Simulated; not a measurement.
# RbTl: one candidate structure, part 2 of 2

Aim: relax RbTl from this start, CuPt (L1_1) type (R-3m, No. 166), and see where it ends.

DFT PBE, scalar-relativistic, plane waves, PAW.

### 4 Relaxing cell and atoms (candidate A)


Input file input.yaml:

```yaml
crystal:
  lattice:
    - [2.046949628, 1.1818069187, 6.2934335977]
    - [-2.046949628, 1.1818069187, 6.2934335977]
    - [0.0, -2.3636138375, 6.2934335977]
  atoms:
    - { symbol: Rb, position: [0.0, 0.0, 0.0] }
    - { symbol: Tl, position: [0.5, 0.5, 0.5] }
basis:
  ecutwfc: 420
kpoints:
  mp_grid: { grid: [18, 18, 18] }
hamiltonian:
  xc: pbe
scf:
  occupations: { method: gaussian, width: 0.1 }
output:
  forces: true
  stress: true
  eigenvalues: true
relax:
  adjacent_minimum: "off"
  f_tol: 0.01
  max_steps: 80
  cell: { stress_tol: 0.05 }
```

The run is started by

```console
> dft run input.yaml --threads 1 --pin off --max-ram 2560MiB --backend cpu --events-out ev --progress --plain --runs-dir out
```

Log:

```text
Warning: RAYON_NUM_THREADS=1 ignored (pool sized by the plan → 1); use --threads N
basis.fft_grid_basis auto: the FFT boxes are laid along the combinations [[1, 0, -1], [0, 1, -1], [0, 0, 1]] of the cell's own vectors, 4.094, 4.094 and 6.723 Å long. The dense box has 30×30×45 points. Along the cell's own vectors, as sized, it would have 45×45×45, 2.25 times as many. Of the 12 symmetry operations that the crystal satisfies within crystal.symmetry.tolerance (time reversal apart; of a slab, those that keep its plane) the dense box along the cell's own vectors carries 12, and the one as laid loses 8 of those. basis.fft_grid_basis: typed keeps the cell's own vectors: state it where this run's energies or levels are differenced outside the engine with another run's, or held beside a run that keeps those vectors.
Engine: dft, x86_64-unknown-linux-gnu
Pseudopotentials: kind: paw
Pseudopotential: Rb, paw, valence charge 9, recommended cutoff 420 eV (normal), Rb.paw
Pseudopotential: Tl, paw, valence charge 13, recommended cutoff 420 eV (normal), Tl.paw
Functional definition: PBE
  parameter kappa = 0.804
  parameter beta = 0.06672455060314922
  exchange = pbe_x(kappa = kappa, mu = beta*pi^2/3)
  correlation = pbe_c(beta = beta)
Crystal: 2 atoms, lattice volume = 91.347 Å³
Basis set: ecut = 420 eV, 1797 PW (Γ), FFT grids on a1−a3, a2−a3, a3, exchange–correlation on 60×60×90 points (8 copies of the dense FFT grid, shifted against one another)
Bands: 15, of which v1, the nominal top of the filled ones, is band 11 counted from 1 (10 counted from 0)
Symmetry: 12 space group operations
Space group: R-3m (ITA 166), of the structure as read, at distance tolerance 4.5e-5 Å
k-points: 580 of 5832
Non-local potential: Rb, projectors of the file, l = 0: 3, l = 1: 2, l = 2: 2
Non-local potential: Tl, projectors of the file, l = 0: 2, l = 1: 2, l = 2: 2, l = 3: 1
PAW form: soft (Blöchl's): semilocal exchange-correlation on the pseudo side does not see the compensation charge
PAW one-centre angular grid: Rb, 110 points (default); XC on 64 Gauss nodes
PAW one-centre angular grid: Tl, 590 points (default); XC on 64 Gauss nodes
Initial density: superposition of atomic densities (neutral atoms: chi_scale 0, normalization atom), corrected by the library's trained network
Initial wavefunctions: pseudopotential atomic-orbital guess
Functional: x = pbe(κ = 0.804, μ = 0.2195149727645171), c = pbe(β = 0.06672455060314922)
SCF iter   1: F=—  HF=-14711.289604 eV  |F-HF|=—  |Δ(HF+E_count)|=         —  Δρ=1.92e-3  dr2=1.68e-2  ethr=1.77e-3  ⟨swp⟩=6.5  Hψ=51797  notcnv=0
preconditioner: auto → Kerker (q_TF=auto, 2.152 Å⁻¹)  [metal: Δε(μ)=0.002 eV  Ē_g=12.569 eV  σ=0.100 eV  W_gap=0.01  n_scr=16 (ndim 8)  ℏωp=17.4 eV  f_vac=0.000  D(μ)=1.41/eV (n_scr^D=2)]
SCF iter   2: F=—  HF=-14711.287102 eV  |F-HF|=—  |Δ(HF+E_count)|=   2.50e-3  Δρ=1.25e-3  dr2=8.11e-3  ethr=7.64e-5  ⟨swp⟩=1.0  Hψ=13356  notcnv=0
SCF iter   3: F=—  HF=-14711.284994 eV  |F-HF|=—  |Δ(HF+E_count)|=   2.11e-3  Δρ=3.52e-4  dr2=6.36e-4  ethr=3.68e-5  ⟨swp⟩=1.9  Hψ=9258  notcnv=0
SCF iter   4: F=—  HF=-14711.284869 eV  |F-HF|=—  |Δ(HF+E_count)|=   1.26e-4  Δρ=1.89e-4  dr2=7.88e-5  ethr=2.89e-6  ⟨swp⟩=2.0  Hψ=9686  notcnv=0
SCF iter   5: F=—  HF=-14711.284855 eV  |F-HF|=—  |Δ(HF+E_count)|=   1.33e-5  Δρ=5.87e-5  dr2=3.71e-6  ethr=3.58e-7  ⟨swp⟩=2.6  Hψ=12899  notcnv=0
SCF iter   6: F=—  HF=-14711.284856 eV  |F-HF|=—  |Δ(HF+E_count)|=   8.10e-7  Δρ=1.95e-5  dr2=6.36e-7  ethr=1.69e-8  ⟨swp⟩=2.4  Hψ=14907  notcnv=0
SCF iter   7: F=-14711.284856 eV  HF=-14711.284856 eV  |F-HF|=4.31e-8  |Δ(HF+E_count)|=   1.41e-7  Δρ=6.60e-6  dr2=5.62e-8  ethr=4.55e-10  ⟨swp⟩=4.0  Hψ=46565  notcnv=0
SCF 1 converged in 7 iterations: F = -14711.284856 eV  dr2 = 5.62e-8
relax step   1: F+E_penalty+E_count = -14711.28485624 eV  Δ(F+E_penalty+E_count) = +0.000e0 eV  max|allowed force component| = 4.891e-29 eV/Å  Δτ_max = 0.0000 Å  P = +0.025 GPa  Ω = 91.347 Å³  (7 SCF iters, dr2 threshold 1.00e-7 eV, accepted)
Crystal: 2 atoms, lattice volume = 91.409 Å³
Basis set: ecut = 420 eV, 1785 PW (Γ), FFT grids on a1−a3, a2−a3, a3, exchange–correlation on 60×60×90 points (8 copies of the dense FFT grid, shifted against one another)
Initial density: handed on by an earlier stage of this run
Initial wavefunctions: those handed on with the density
iter 1 solved again at ethr=4.12e-7 eV; its pass at ethr=3.10e-3 eV (dr2=9.06e-5 eV) is discarded
SCF iter   1: F=—  HF=-14711.285332 eV  |F-HF|=—  |Δ(HF+E_count)|=         —  Δρ=5.92e-5  dr2=3.45e-6  ethr=4.12e-7  ⟨swp⟩=3.0  Hψ=58808  notcnv=0
preconditioner: auto → Kerker (q_TF=auto, 2.152 Å⁻¹)  [metal: Δε(μ)=0.014 eV  Ē_g=12.537 eV  σ=0.100 eV  W_gap=0.08  n_scr=16 (ndim 8)  ℏωp=17.4 eV  f_vac=0.000  D(μ)=1.48/eV (n_scr^D=2)]
SCF iter   2: F=—  HF=-14711.285331 eV  |F-HF|=—  |Δ(HF+E_count)|=   1.06e-6  Δρ=3.66e-5  dr2=1.35e-6  ethr=1.57e-8  ⟨swp⟩=2.2  Hψ=13120  notcnv=0
SCF iter   3: F=—  HF=-14711.285331 eV  |F-HF|=—  |Δ(HF+E_count)|=   7.33e-8  Δρ=6.04e-6  dr2=9.30e-8  ethr=6.14e-9  ⟨swp⟩=3.0  Hψ=14633  notcnv=0
SCF iter   4: F=-14711.285331 eV  HF=-14711.285331 eV  |F-HF|=9.56e-9  |Δ(HF+E_count)|=   1.89e-8  Δρ=2.28e-6  dr2=2.01e-8  ethr=3.80e-10  ⟨swp⟩=5.4  Hψ=34935  notcnv=0
SCF 2 converged in 4 iterations: F = -14711.285331 eV  dr2 = 2.01e-8
relax step   2: F+E_penalty+E_count = -14711.28533115 eV  Δ(F+E_penalty+E_count) = -4.749e-4 eV  max|allowed force component| = 6.679e-29 eV/Å  Δτ_max = 0.0000 Å  P = +0.032 GPa  Ω = 91.409 Å³  energy of the carried Pulay correction = -4.605e-6 eV  (4 SCF iters, dr2 threshold 8.37e-8 eV, accepted)
Crystal: 2 atoms, lattice volume = 92.081 Å³
Basis set: ecut = 420 eV, 1761 PW (Γ), FFT grids on a1−a3, a2−a3, a3, exchange–correlation on 60×60×90 points (8 copies of the dense FFT grid, shifted against one another)
iter 1 solved again at ethr=3.75e-7 eV; its pass at ethr=3.10e-3 eV (dr2=8.25e-5 eV) is discarded
SCF iter   1: F=—  HF=-14711.286376 eV  |F-HF|=—  |Δ(HF+E_count)|=         —  Δρ=2.93e-4  dr2=1.04e-4  ethr=3.75e-7  ⟨swp⟩=3.3  Hψ=70753  notcnv=0
preconditioner: auto → Kerker (q_TF=auto, 2.149 Å⁻¹)  [metal: Δε(μ)=0.005 eV  Ē_g=12.540 eV  σ=0.100 eV  W_gap=0.03  n_scr=16 (ndim 8)  ℏωp=17.3 eV  f_vac=0.000  D(μ)=1.49/eV (n_scr^D=2)]
SCF iter   2: F=—  HF=-14711.286368 eV  |F-HF|=—  |Δ(HF+E_count)|=   8.11e-6  Δρ=1.85e-4  dr2=4.09e-5  ethr=3.75e-7  ⟨swp⟩=1.0  Hψ=8704  notcnv=0
SCF iter   3: F=—  HF=-14711.286370 eV  |F-HF|=—  |Δ(HF+E_count)|=   1.94e-6  Δρ=3.61e-5  dr2=2.73e-6  ethr=1.86e-7  ⟨swp⟩=2.6  Hψ=14350  notcnv=0
SCF iter   4: F=—  HF=-14711.286371 eV  |F-HF|=—  |Δ(HF+E_count)|=   8.20e-7  Δρ=1.69e-5  dr2=9.57e-7  ethr=1.24e-8  ⟨swp⟩=2.5  Hψ=12955  notcnv=0
SCF iter   5: F=—  HF=-14711.286371 eV  |F-HF|=—  |Δ(HF+E_count)|=   1.03e-7  Δρ=5.42e-6  dr2=7.53e-8  ethr=4.35e-9  ⟨swp⟩=2.0  Hψ=10066  notcnv=0
SCF iter   6: F=-14711.286371 eV  HF=-14711.286371 eV  |F-HF|=1.47e-9  |Δ(HF+E_count)|=   1.55e-8  Δρ=1.21e-6  dr2=3.23e-9  ethr=2.06e-10  ⟨swp⟩=5.3  Hψ=35194  notcnv=0
SCF 3 converged in 6 iterations: F = -14711.286371 eV  dr2 = 3.23e-9
relax step   3: F+E_penalty+E_count = -14711.28637060 eV  Δ(F+E_penalty+E_count) = -1.039e-3 eV  max|allowed force component| = 1.473e-28 eV/Å  Δτ_max = 0.0000 Å  P = +0.031 GPa  Ω = 92.081 Å³  energy of the carried Pulay correction = -5.795e-5 eV  (6 SCF iters, dr2 threshold 4.54e-8 eV, accepted)
Initial wavefunctions: pseudopotential atomic-orbital guess (no wavefunctions were taken with the density)
iter 1 solved again at ethr=5.04e-7 eV; its pass at ethr=3.10e-3 eV (dr2=1.11e-4 eV) is discarded
SCF iter   1: F=—  HF=-14711.286429 eV  |F-HF|=—  |Δ(HF+E_count)|=         —  Δρ=1.76e-5  dr2=4.44e-8  ethr=5.04e-7  ⟨swp⟩=3.0  Hψ=78078  notcnv=0
eigensolver tolerance schedule: the retry pair's looser diagonalisation over-reported the residual by 2493.52 of it (diagonalisation noise at 0.68 of the residual, at the tolerance the schedule requests for it); recorded, not acted on — ethr = c·dr2/N_el stays at c = 1.0e-1
preconditioner: auto → Kerker (q_TF=auto, 2.149 Å⁻¹)  [metal: Δε(μ)=0.006 eV  Ē_g=12.535 eV  σ=0.100 eV  W_gap=0.03  n_scr=16 (ndim 8)  ℏωp=17.3 eV  f_vac=0.000  D(μ)=1.49/eV (n_scr^D=2)]
SCF iter   2: F=—  HF=-14711.286428 eV  |F-HF|=—  |Δ(HF+E_count)|=   1.49e-6  Δρ=9.08e-6  dr2=1.13e-8  ethr=2.02e-10  ⟨swp⟩=3.6  Hψ=20000  notcnv=0
SCF iter   3: F=—  HF=-14711.286428 eV  |F-HF|=—  |Δ(HF+E_count)|=   1.44e-7  Δρ=1.23e-6  dr2=7.74e-10  ethr=5.14e-11  ⟨swp⟩=2.0  Hψ=12780  notcnv=0
SCF iter   4: F=—  HF=-14711.286428 eV  |F-HF|=—  |Δ(HF+E_count)|=   1.76e-9  Δρ=2.56e-7  dr2=2.44e-10  ethr=3.52e-12  ⟨swp⟩=2.0  Hψ=12291  notcnv=0
SCF iter   5: F=-14711.286428 eV  HF=-14711.286428 eV  |F-HF|=1.82e-12  |Δ(HF+E_count)|=  3.82e-11  Δρ=7.53e-8  dr2=1.47e-11  ethr=1.00e-12  ⟨swp⟩=5.2  Hψ=45323  notcnv=0
SCF 4 converged in 5 iterations: F = -14711.286428 eV  dr2 = 1.47e-11
relax step   4: F+E_penalty+E_count = -14711.28642807 eV  Δ(F+E_penalty+E_count) = -5.747e-5 eV  max|allowed force component| = 3.366e-29 eV/Å  Δτ_max = 0.0000 Å  P = +0.031 GPa  Ω = 92.081 Å³  stress off target by 3.46e-2 GPa  SCF on the basis re-selected at this cell (its energy is not comparable with the rows above)  (5 SCF iters)
basis re-selected at this cell: Δ(F+E_penalty+E_count) = -5.747e-5 eV, ΔP = -0.000 GPa vs the last step (what re-selecting the basis moved, of the pressure what is left beyond the Pulay correction that the steps carried, after the strain that the cell walked since its last selection, with what the two solves' SCF thresholds leave and, on support functions, any second-order correction that the steps lacked; it is no measure of the basis error at this ecutwfc). This SCF's stress stands 3.46e-2 GPa from its target on what of the cell is left free (relax.cell.stress_tol is 5.00e-2 GPa) and its largest allowed force component is 3.37e-29 eV/Å (relax.f_tol is 1.00e-2 eV/Å): within both
SCF converged after 5 iterations
Free energy (F): -14711.286428 eV
Harris-Foulkes:  -14711.286428 eV  (|F-HF|=1.82e-12)
Internal energy: -14711.278958 eV  (E = F + TS)
E sigma→0 (E₀):  -14711.282693 eV
Entropy (-TS):   -0.007470 eV (-3.735 meV/atom)
Fermi energy:    5.449625 eV
--- Per-component energies (eV) ---
  E_band       = -140.674980
  E_kinetic    = 524.291165
  E_local      = -1753.080285  (includes V_loc(G=0)·N_el)
  E_nonlocal   = 490.710611
  E_hartree    = 592.013138
  E_xc         = -359.990290
  E_vxc        = -277.229092  (∫ρ·V_xc dr)
  E_paw        = -12781.956667  (= ΣΔE_a)
  E_vpaw       = -309.393718  (= ΣTr[D̂ρ^β])
  E_aug_tail   = 0.000033  (compensation charges beyond the density's cutoff)
  E_ewald      = -1423.266663
  E_smearing   = -0.007470  (= −TS)
  E_closure    = 0.000000  (closes the sum)
  Σ components = -14711.286428   (vs F -14711.286428, Δ=0.00e0)
--- Forces (eV/Å), atoms counted from 1 ---
  atom   1  Rb     0.00000000     0.00000000     0.00000000
  atom   2  Tl     0.00000000    -0.00000000     0.00000000
  max |Σ_I F_I| component: 6.73e-29 eV/Å
--- Stress (GPa, compression-positive) ---
        0.034585      -0.000000       0.000000
       -0.000000       0.034585       0.000000
        0.000000       0.000000       0.023224
  P = ⅓ Tr σ = 0.0308 GPa (0.308 kbar)
--- Band table (eV; the first three rows and the last of 580) ---
  k-point 0: bands = ["-22.9723", "-7.0520", "-6.9102", "-6.9102", "-6.1834", "-6.0970", "-6.0970", "-6.0768", "-6.0768", "-1.6079", "5.3700", "5.5659", "10.0705", "10.0705", "10.4856"]
  k-point 1: bands = ["-22.9711", "-7.0508", "-6.9265", "-6.9139", "-6.1810", "-6.0968", "-6.0967", "-6.0773", "-6.0740", "-1.5743", "5.3291", "5.6766", "9.7589", "10.0065", "10.1204"]
  k-point 2: bands = ["-22.9679", "-7.0473", "-6.9728", "-6.9243", "-6.1743", "-6.0963", "-6.0959", "-6.0784", "-6.0655", "-1.4747", "5.2942", "5.9133", "8.8709", "9.6429", "9.9607"]
  k-point 579: bands = ["-22.9721", "-7.0974", "-6.9177", "-6.9177", "-6.1703", "-6.0887", "-6.0887", "-6.0750", "-6.0750", "-1.3133", "3.3764", "8.0008", "9.3714", "9.3714", "11.0693"]
--- Relaxed structure (3 steps of the walk, 3 accepted, 1 SCFs on fresh bases) ---
  F+E_penalty+E_count = -14711.28642807 eV   max|allowed force component| = 3.366e-29 eV/Å   (the final SCF, on the basis selected at the relaxed cell)
  cell:  # Å, volume = 92.0813 Å³
    - [2.0689459843400924, 1.1945065209811025, 6.2098673834852995]
    - [-2.0689459843400924, 1.1945065209811025, 6.2098673834852995]
    - [-4.712649631307747e-33, -2.3890130420115403, 6.209867383475809]
  atoms:
    - { symbol: Rb, position: [-1.1627916094165368e-36, -1.8271032262293787e-37, -2.483633199399992e-37] }
    - { symbol: Tl, position: [0.5, 0.5, 0.49999999999999994] }
```

It took 2.1 min on 1 thread of Intel Xeon Platinum 8488C (Sapphire Rapids), shared host; peak memory 0.97 GiB.

The steps of the relaxation:

| step | E - E(step 1) (eV/cell) | largest force component (eV/Å) | pressure (GPa) | volume (Å³) |
| --- | --- | --- | --- | --- |
| 1 | 0.0000 | 0.0000 | 0.03 | 91.35 |
| 2 | -0.0005 | 0.0000 | 0.03 | 91.41 |
| 3 | -0.0015 | 0.0000 | 0.03 | 92.08 |
| 4 | -0.0016 | 0.0000 | 0.03 | 92.08 |

Step 1 is the start. Step 4 repeats the geometry before it on a plane-wave basis chosen anew for that cell, so its energy need not be comparable with the rows above.

Lengths and angles in the start's conventional setting:

|  | before | after | change |
| --- | --- | --- | --- |
| a (Å) | 4.094 | 4.138 | +1.1 % |
| b (Å) | 4.094 | 4.138 | +1.1 % |
| c (Å) | 18.880 | 18.630 | -1.3 % |
| volume (Å³/atom) | 45.67 | 46.04 | +0.8 % |
| shortest distance (Å) | 3.936 | 3.918 | -0.5 % |
| space group (0.01 Å) | R-3m | R-3m | same |

The run keeps the 12 symmetry operations of the start, so it could not have lowered the symmetry.

### 5 What came out

What follows sums up all 2 parts.

Formation energies count from the elements, computed with the same settings in runs not shown here.

Rows marked E are candidates relaxed earlier by the same steps.

| candidate | start | space group at the end | atoms | volume (Å³/atom) | energy above the lowest (meV/atom) | gap on the mesh (eV) | formation energy (eV/atom) |
| --- | --- | --- | --- | --- | --- | --- | --- |
| E2 | caesium chloride type (Pm-3m, No. 221) | Pm-3m | 2 | 45.31 | 0.0 | 0.00 | +0.062 |
| A | CuPt (L1_1) type (R-3m, No. 166) | R-3m | 2 | 46.04 | 46.7 | 0.00 | +0.109 |
| E1 | rock salt type (Fm-3m, No. 225) | Fm-3m | 2 | 54.52 | 129.6 | 0.00 | +0.192 |

**Reading.** The lowest is E2, in Pm-3m; A follows 47 meV/atom higher. The ranking holds among these candidates alone. The lowest formation energy here, +0.06 eV/atom, is positive, so the elements lie lower than the structures tried; another structure of the compound can lie lower. The runs treat Tl without spin-orbit coupling.
